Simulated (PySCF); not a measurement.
# MnCl₄ (+2): ligand-field states

What do calculations give for the ligand-field states of MnCl₄ (+2)?

Programs: PySCF 2.14.0, with routines of our own; each step states its level. All values are computed. Atoms count from 0.

## (1) The system as given

5 atoms, charge 2, states of the metal's open shell are computed; geometry from: model geometry, bond lengths from ionic radii.

## (2) Ligand-field states: state-averaged CASSCF

Job settings and geometry (Å):

```
{"job": {"kind": "lf", "basis": {"metal": "x2c-TZVPall", "ligand": "x2c-SVPall"}, "nevpt": true}, "charge": 2, "metal": "Mn", "open_shell": "d1"}
Mn     0.000000     0.000000     0.000000
Cl     1.134493     1.134493     1.134494
Cl    -1.134493    -1.134493     1.134494
Cl    -1.134493     1.134493    -1.134494
Cl     1.134493    -1.134493    -1.134494
```

Method: state-averaged CASSCF of the metal d shell, SC-NEVPT2 on the averaged canonical orbitals, state-interaction spin-orbit coupling.

On the command line:

```bash
> OMP_NUM_THREADS=1 python lf_run.py task.json out
```

The driver reads the jobs from task.json and runs them one after another.

Log:

```text
basis functions 120, electrons 91, active (1e, 5o)
stage 1: DIIS on the effective Fock matrix, level shift 0.30
cycle   1  E = -2995.0336582083  dE = -2.995e+03  max|g| = 2.147e+00
cycle   2  E = -2996.5148923647  dE = -1.481e+00  max|g| = 3.145e-01
cycle   3  E = -2996.4346404707  dE =  8.025e-02  max|g| = 3.216e-01
cycle   4  E = -2996.1092453591  dE =  3.254e-01  max|g| = 7.835e-01
cycle   5  E = -2996.5335595835  dE = -4.243e-01  max|g| = 2.570e-01
cycle   6  E = -2996.4680953165  dE =  6.546e-02  max|g| = 3.191e-01
cycle   7  E = -2996.4994591094  dE = -3.136e-02  max|g| = 3.066e-01
cycle   8  E = -2996.3623995291  dE =  1.371e-01  max|g| = 4.390e-01
cycle   9  E = -2996.3846180917  dE = -2.222e-02  max|g| = 4.012e-01
cycle  10  E = -2996.3533224029  dE =  3.130e-02  max|g| = 4.401e-01
cycle  11  E = -2996.4867968478  dE = -1.335e-01  max|g| = 2.995e-01
cycle  12  E = -2996.4257729119  dE =  6.102e-02  max|g| = 3.638e-01
cycle  13  E = -2996.4802967716  dE = -5.452e-02  max|g| = 3.169e-01
cycle  14  E = -2996.4464944297  dE =  3.380e-02  max|g| = 3.456e-01
cycle  15  E = -2996.4781883553  dE = -3.169e-02  max|g| = 3.198e-01
stage 2: quasi-Newton rotations from the point of smallest gradient
cycle  17  E = -2997.1145036614  dE = -5.809e-01  max|g| = 8.310e-01
cycle  18  E = -2998.0758358838  dE = -9.613e-01  max|g| = 6.303e-01
cycle  20  E = -2998.2605453252  dE = -1.847e-01  max|g| = 1.084e+00
cycle  21  E = -2998.9679562449  dE = -7.074e-01  max|g| = 2.532e-01
cycle  24  E = -2999.0063351448  dE = -3.838e-02  max|g| = 2.400e-01
cycle  25  E = -2999.0373242225  dE = -3.099e-02  max|g| = 1.139e-01
cycle  26  E = -2999.0459987838  dE = -8.675e-03  max|g| = 3.145e-02
cycle  27  E = -2999.0489208161  dE = -2.922e-03  max|g| = 3.196e-02
cycle  28  E = -2999.0547151708  dE = -5.794e-03  max|g| = 3.714e-02
cycle  29  E = -2999.0554760912  dE = -7.609e-04  max|g| = 1.225e-02
cycle  30  E = -2999.0556968264  dE = -2.207e-04  max|g| = 4.334e-03
cycle  31  E = -2999.0557508974  dE = -5.407e-05  max|g| = 3.359e-03
cycle  32  E = -2999.0557684465  dE = -1.755e-05  max|g| = 1.584e-03
cycle  33  E = -2999.0557703618  dE = -1.915e-06  max|g| = 3.294e-04
cycle  34  E = -2999.0557704444  dE = -8.254e-08  max|g| = 6.226e-05
cycle  35  E = -2999.0557704466  dE = -2.276e-09  max|g| = 9.720e-06
converged average energy = -2999.0557704466

 mult deg   label        CASSCF/cm-1   NEVPT2/cm-1
   2   2   2E                  0.0           0.0
   2   3   2T2             13115.5       14942.8

spin-orbit levels / cm-1
      0.00  x4  2E 1.00
  14791.77  x2  2T2 1.00
  15028.01  x2  2T2 1.00
  15028.03  x2  2T2 1.00
```

Run time: 6.1 s. Hardware: 1 thread of Arm Neoverse V2, shared host; peak memory 0.31 GiB.

Warnings kept with the result: an active orbital is not mainly the metal shell.

An active orbital is only 46 % metal, under the run's own bar for a metal shell, so levels, ζ, ground spin and magnetism of this run may not be those of the metal's shell and are not read here.

## (3) Ligand-field states: state-averaged CASSCF (bond length × 0.92)

Job settings and geometry (Å):

```
{"job": {"kind": "lf", "basis": {"metal": "x2c-TZVPall", "ligand": "x2c-SVPall"}, "nevpt": true, "reuse": true}, "charge": 2, "metal": "Mn", "open_shell": "d1"}
Mn     0.000000     0.000000     0.000000
Cl     1.043734     1.043734     1.043734
Cl    -1.043734    -1.043734     1.043734
Cl    -1.043734     1.043734    -1.043734
Cl     1.043734    -1.043734    -1.043734
```

With the program's defaults for keys left out, this is: state-averaged CASSCF of the metal d shell, SC-NEVPT2 on the averaged canonical orbitals, state-interaction spin-orbit coupling.

Log:

```text
basis functions 120, electrons 91, active (1e, 5o)
start from the orbitals of the previous structure
stage 1: DIIS on the effective Fock matrix, level shift 0.30
cycle   1  E = -2993.1874004141  dE = -2.993e+03  max|g| = 9.717e+00
cycle   2  E = -2995.3742790282  dE = -2.187e+00  max|g| = 1.200e+00
cycle   3  E = -2994.9688049157  dE =  4.055e-01  max|g| = 2.297e+00
cycle   4  E = -2996.0065287098  dE = -1.038e+00  max|g| = 7.302e-01
cycle   5  E = -2995.5092883420  dE =  4.972e-01  max|g| = 1.454e+00
cycle   6  E = -2996.8205780547  dE = -1.311e+00  max|g| = 1.162e+00
cycle   7  E = -2996.0659798710  dE =  7.546e-01  max|g| = 1.967e+00
cycle   8  E = -2997.9203497153  dE = -1.854e+00  max|g| = 1.086e+00
cycle   9  E = -2996.1225640993  dE =  1.798e+00  max|g| = 2.242e+00
cycle  10  E = -2997.9936919504  dE = -1.871e+00  max|g| = 1.118e+00
...
cycle  34  E = -2998.9689499694  dE = -2.225e-02  max|g| = 4.179e-02
cycle  37  E = -2998.9705609417  dE = -1.611e-03  max|g| = 2.732e-02
cycle  38  E = -2998.9719283496  dE = -1.367e-03  max|g| = 1.238e-02
cycle  39  E = -2998.9721266338  dE = -1.983e-04  max|g| = 3.784e-03
cycle  40  E = -2998.9721837576  dE = -5.712e-05  max|g| = 2.468e-03
cycle  41  E = -2998.9721958031  dE = -1.205e-05  max|g| = 1.520e-03
cycle  42  E = -2998.9721997872  dE = -3.984e-06  max|g| = 6.136e-04
cycle  43  E = -2998.9722011778  dE = -1.391e-06  max|g| = 2.865e-04
cycle  44  E = -2998.9722013926  dE = -2.148e-07  max|g| = 8.763e-05
cycle  45  E = -2998.9722014082  dE = -1.565e-08  max|g| = 1.548e-05
cycle  46  E = -2998.9722014088  dE = -5.703e-10  max|g| = 3.293e-06
converged average energy = -2998.9722014088

 mult deg   label        CASSCF/cm-1   NEVPT2/cm-1
   2   2   2E                  0.0           0.0
   2   3   2T2             17451.8       16399.9

spin-orbit levels / cm-1
      0.00  x4  2E 1.00
  16206.95  x2  2T2 1.00
  16504.58  x4  2T2 1.00
```

Run time: 6.3 s. Hardware: 1 thread of Arm Neoverse V2, shared host; peak memory 0.31 GiB.

Warnings kept with the result: an active orbital is not mainly the metal shell.

An active orbital is only 46 % metal, under the run's own bar for a metal shell, so levels, ζ, ground spin and magnetism of this run may not be those of the metal's shell and are not read here.

## (4) Ligand-field states: state-averaged CASSCF (bond length × 0.96)

Job settings and geometry (Å):

```
{"job": {"kind": "lf", "basis": {"metal": "x2c-TZVPall", "ligand": "x2c-SVPall"}, "nevpt": true, "reuse": true}, "charge": 2, "metal": "Mn", "open_shell": "d1"}
Mn     0.000000     0.000000     0.000000
Cl     1.089113     1.089113     1.089114
Cl    -1.089113    -1.089113     1.089114
Cl    -1.089113     1.089113    -1.089114
Cl     1.089113    -1.089113    -1.089114
```

Level: state-averaged CASSCF of the metal d shell, SC-NEVPT2 on the averaged canonical orbitals, state-interaction spin-orbit coupling.

Log:

```text
basis functions 120, electrons 91, active (1e, 5o)
start from the orbitals of the previous structure
stage 1: DIIS on the effective Fock matrix, level shift 0.30
cycle   1  E = -2997.0533557971  dE = -2.997e+03  max|g| = 6.718e+00
cycle   2  E = -2998.9716506071  dE = -1.918e+00  max|g| = 5.030e-01
cycle   3  E = -2997.2126040432  dE =  1.759e+00  max|g| = 6.288e-01
cycle   4  E = -2997.3566747224  dE = -1.441e-01  max|g| = 3.139e-01
cycle   5  E = -2997.1689947629  dE =  1.877e-01  max|g| = 1.180e+00
cycle   6  E = -2996.8704433144  dE =  2.986e-01  max|g| = 1.921e+00
cycle   7  E = -2996.7095101865  dE =  1.609e-01  max|g| = 2.330e+00
cycle   8  E = -2996.8788413211  dE = -1.693e-01  max|g| = 2.348e+00
cycle   9  E = -2996.9847826951  dE = -1.059e-01  max|g| = 2.311e+00
cycle  10  E = -2997.1205933475  dE = -1.358e-01  max|g| = 2.232e+00
cycle  11  E = -2997.2904415513  dE = -1.698e-01  max|g| = 2.142e+00
cycle  12  E = -2997.3830815297  dE = -9.264e-02  max|g| = 2.092e+00
cycle  13  E = -2997.4282151507  dE = -4.513e-02  max|g| = 2.063e+00
cycle  14  E = -2997.8630290666  dE = -4.348e-01  max|g| = 1.821e+00
cycle  15  E = -2998.9971548340  dE = -1.134e+00  max|g| = 2.024e-01
stage 2: quasi-Newton rotations from the point of smallest gradient
cycle  18  E = -2999.0114287378  dE = -1.427e-02  max|g| = 1.036e-01
cycle  19  E = -2999.0288166583  dE = -1.739e-02  max|g| = 3.663e-02
cycle  20  E = -2999.0315497653  dE = -2.733e-03  max|g| = 1.787e-02
cycle  21  E = -2999.0336034866  dE = -2.054e-03  max|g| = 9.368e-03
cycle  22  E = -2999.0341277464  dE = -5.243e-04  max|g| = 5.499e-03
cycle  23  E = -2999.0342420094  dE = -1.143e-04  max|g| = 2.129e-03
cycle  24  E = -2999.0342568400  dE = -1.483e-05  max|g| = 7.113e-04
cycle  25  E = -2999.0342587424  dE = -1.902e-06  max|g| = 2.519e-04
cycle  26  E = -2999.0342588566  dE = -1.141e-07  max|g| = 6.694e-05
cycle  27  E = -2999.0342588609  dE = -4.288e-09  max|g| = 1.114e-05
cycle  28  E = -2999.0342588610  dE = -1.278e-10  max|g| = 1.550e-06
converged average energy = -2999.0342588610

 mult deg   label        CASSCF/cm-1   NEVPT2/cm-1
   2   2   2E                  0.0           0.0
   2   3   2T2             15156.0       15204.7

spin-orbit levels / cm-1
      0.00  x4  2E 1.00
  15042.21  x2  2T2 1.00
  15295.41  x2  2T2 1.00
  15295.44  x2  2T2 1.00
```

Wall time 4.5 s (1 thread of Arm Neoverse V2, shared host); peak memory 0.31 GiB.

Warnings kept with the result: an active orbital is not mainly the metal shell.

An active orbital is only 47 % metal, under the run's own bar for a metal shell, so levels, ζ, ground spin and magnetism of this run may not be those of the metal's shell and are not read here.

## (5) Ligand-field states: state-averaged CASSCF (bond length × 1.04)

Job settings and geometry (Å):

```
{"job": {"kind": "lf", "basis": {"metal": "x2c-TZVPall", "ligand": "x2c-SVPall"}, "nevpt": true, "reuse": true}, "charge": 2, "metal": "Mn", "open_shell": "d1"}
Mn     0.000000     0.000000     0.000000
Cl     1.179873     1.179873     1.179873
Cl    -1.179873    -1.179873     1.179873
Cl    -1.179873     1.179873    -1.179873
Cl     1.179873    -1.179873    -1.179873
```

With the program's defaults for keys left out, this is: state-averaged CASSCF of the metal d shell, SC-NEVPT2 on the averaged canonical orbitals, state-interaction spin-orbit coupling.

Log:

```text
basis functions 120, electrons 91, active (1e, 5o)
start from the orbitals of the previous structure
stage 1: DIIS on the effective Fock matrix, level shift 0.30
cycle   1  E = -2995.1415382026  dE = -2.995e+03  max|g| = 8.230e+00
cycle   2  E = -2997.4881543689  dE = -2.347e+00  max|g| = 6.410e-01
cycle   3  E = -2996.2053488654  dE =  1.283e+00  max|g| = 1.784e+00
cycle   4  E = -2996.6661717074  dE = -4.608e-01  max|g| = 1.219e+00
cycle   5  E = -2998.1055404870  dE = -1.439e+00  max|g| = 4.423e-01
cycle   6  E = -2994.1031035887  dE =  4.002e+00  max|g| = 3.006e+00
cycle   7  E = -2989.4114650420  dE =  4.692e+00  max|g| = 2.981e+00
cycle   8  E = -2990.8664296598  dE = -1.455e+00  max|g| = 2.683e+00
cycle   9  E = -2992.3152513734  dE = -1.449e+00  max|g| = 3.106e+00
cycle  10  E = -2993.0995936434  dE = -7.843e-01  max|g| = 3.297e+00
cycle  11  E = -2993.4136608613  dE = -3.141e-01  max|g| = 3.307e+00
cycle  12  E = -2993.5965034538  dE = -1.828e-01  max|g| = 3.329e+00
cycle  13  E = -2994.7402948349  dE = -1.144e+00  max|g| = 3.100e+00
cycle  14  E = -2996.2225541387  dE = -1.482e+00  max|g| = 2.742e+00
cycle  15  E = -2996.6051588386  dE = -3.826e-01  max|g| = 2.701e+00
stage 2: quasi-Newton rotations from the point of smallest gradient
cycle  17  E = -2998.4709776236  dE = -3.654e-01  max|g| = 2.797e-01
cycle  18  E = -2998.7807673638  dE = -3.098e-01  max|g| = 2.738e-01
cycle  20  E = -2998.8874085620  dE = -1.066e-01  max|g| = 1.848e-01
cycle  21  E = -2998.9663786136  dE = -7.897e-02  max|g| = 1.528e-01
cycle  22  E = -2998.9961724278  dE = -2.979e-02  max|g| = 5.757e-02
cycle  24  E = -2999.0018456412  dE = -5.673e-03  max|g| = 4.022e-02
cycle  25  E = -2999.0123129255  dE = -1.047e-02  max|g| = 9.129e-02
cycle  27  E = -2999.0215282316  dE = -9.215e-03  max|g| = 1.112e-01
cycle  28  E = -2999.0239418681  dE = -2.414e-03  max|g| = 1.707e-01
cycle  29  E = -2999.0441803265  dE = -2.024e-02  max|g| = 6.476e-02
cycle  30  E = -2999.0506160555  dE = -6.436e-03  max|g| = 3.032e-02
cycle  31  E = -2999.0520608079  dE = -1.445e-03  max|g| = 1.005e-02
cycle  32  E = -2999.0523176553  dE = -2.568e-04  max|g| = 3.791e-03
cycle  33  E = -2999.0523353534  dE = -1.770e-05  max|g| = 9.795e-04
cycle  34  E = -2999.0523393565  dE = -4.003e-06  max|g| = 8.330e-04
cycle  35  E = -2999.0523405977  dE = -1.241e-06  max|g| = 4.751e-04
cycle  36  E = -2999.0523410373  dE = -4.397e-07  max|g| = 2.997e-04
cycle  37  E = -2999.0523410683  dE = -3.097e-08  max|g| = 8.622e-05
cycle  38  E = -2999.0523410716  dE = -3.311e-09  max|g| = 1.652e-05
cycle  39  E = -2999.0523410718  dE = -1.655e-10  max|g| = 7.454e-06
converged average energy = -2999.0523410718

 mult deg   label        CASSCF/cm-1   NEVPT2/cm-1
   2   2   2E                  0.0           0.0
   2   3   2T2             10951.8       15394.8

spin-orbit levels / cm-1
      0.00  x4  2E 1.00
  15242.04  x2  2T2 1.00
  15480.25  x2  2T2 1.00
  15480.28  x2  2T2 1.00
```

It took 5.6 s on 1 thread of Arm Neoverse V2, shared host; peak memory 0.31 GiB.

Warnings kept with the result: an active orbital is not mainly the metal shell.

An active orbital is only 43 % metal, under the run's own bar for a metal shell, so levels, ζ, ground spin and magnetism of this run may not be those of the metal's shell and are not read here.

## (6) Ligand-field states: state-averaged CASSCF (bond length × 1.08)

Job settings and geometry (Å):

```
{"job": {"kind": "lf", "basis": {"metal": "x2c-TZVPall", "ligand": "x2c-SVPall"}, "nevpt": true, "reuse": true}, "charge": 2, "metal": "Mn", "open_shell": "d1"}
Mn     0.000000     0.000000     0.000000
Cl     1.225253     1.225253     1.225253
Cl    -1.225253    -1.225253     1.225253
Cl    -1.225253     1.225253    -1.225253
Cl     1.225253    -1.225253    -1.225253
```

Level: state-averaged CASSCF of the metal d shell, SC-NEVPT2 on the averaged canonical orbitals, state-interaction spin-orbit coupling.

Log:

```text
basis functions 120, electrons 91, active (1e, 5o)
start from the orbitals of the previous structure
stage 1: DIIS on the effective Fock matrix, level shift 0.30
cycle   1  E = -2998.4076949059  dE = -2.998e+03  max|g| = 2.787e+00
cycle   2  E = -2997.8050757675  dE =  6.026e-01  max|g| = 2.759e-01
cycle   3  E = -2997.8137653696  dE = -8.690e-03  max|g| = 8.761e-01
cycle   4  E = -2997.3200406136  dE =  4.937e-01  max|g| = 8.082e-01
cycle   5  E = -2992.6409692520  dE =  4.679e+00  max|g| = 3.912e+00
cycle   6  E = -2990.6660431318  dE =  1.975e+00  max|g| = 2.843e+00
cycle   7  E = -2991.8418300818  dE = -1.176e+00  max|g| = 3.106e+00
cycle   8  E = -2993.6551662249  dE = -1.813e+00  max|g| = 3.370e+00
cycle   9  E = -2994.2332218947  dE = -5.781e-01  max|g| = 3.418e+00
cycle  10  E = -2994.5788474866  dE = -3.456e-01  max|g| = 3.377e+00
...
cycle  30  E = -2999.0351910634  dE = -2.206e-03  max|g| = 1.642e-02
cycle  32  E = -2999.0356456079  dE = -4.545e-04  max|g| = 8.678e-03
cycle  34  E = -2999.0356860710  dE = -4.046e-05  max|g| = 3.563e-03
cycle  35  E = -2999.0357095948  dE = -2.352e-05  max|g| = 1.401e-03
cycle  36  E = -2999.0357146476  dE = -5.053e-06  max|g| = 8.340e-04
cycle  37  E = -2999.0357171314  dE = -2.484e-06  max|g| = 2.851e-04
cycle  38  E = -2999.0357174278  dE = -2.964e-07  max|g| = 2.189e-04
cycle  39  E = -2999.0357175938  dE = -1.659e-07  max|g| = 8.287e-05
cycle  40  E = -2999.0357176172  dE = -2.349e-08  max|g| = 3.182e-05
cycle  41  E = -2999.0357176217  dE = -4.492e-09  max|g| = 1.280e-05
cycle  42  E = -2999.0357176223  dE = -5.884e-10  max|g| = 4.306e-06
converged average energy = -2999.0357176223

 mult deg   label        CASSCF/cm-1   NEVPT2/cm-1
   2   2   2E                  0.0           0.0
   2   3   2T2              8371.2       15575.2

spin-orbit levels / cm-1
      0.00  x4  2E 1.00
  15421.41  x2  2T2 1.00
  15660.46  x2  2T2 1.00
  15660.71  x2  2T2 1.00
```

Run time: 5.9 s. Hardware: 1 thread of Arm Neoverse V2, shared host; peak memory 0.31 GiB.

Warnings kept with the result: an active orbital is not mainly the metal shell.

An active orbital is only 39 % metal, under the run's own bar for a metal shell, so levels, ζ, ground spin and magnetism of this run may not be those of the metal's shell and are not read here.

## (7) Summary of results

```
           quantity                          value
ligand-field states  no level gives a usable value
```

Steps 2, 3, 4, 5, 6 are set aside: its active space failed the test for the metal's shell.
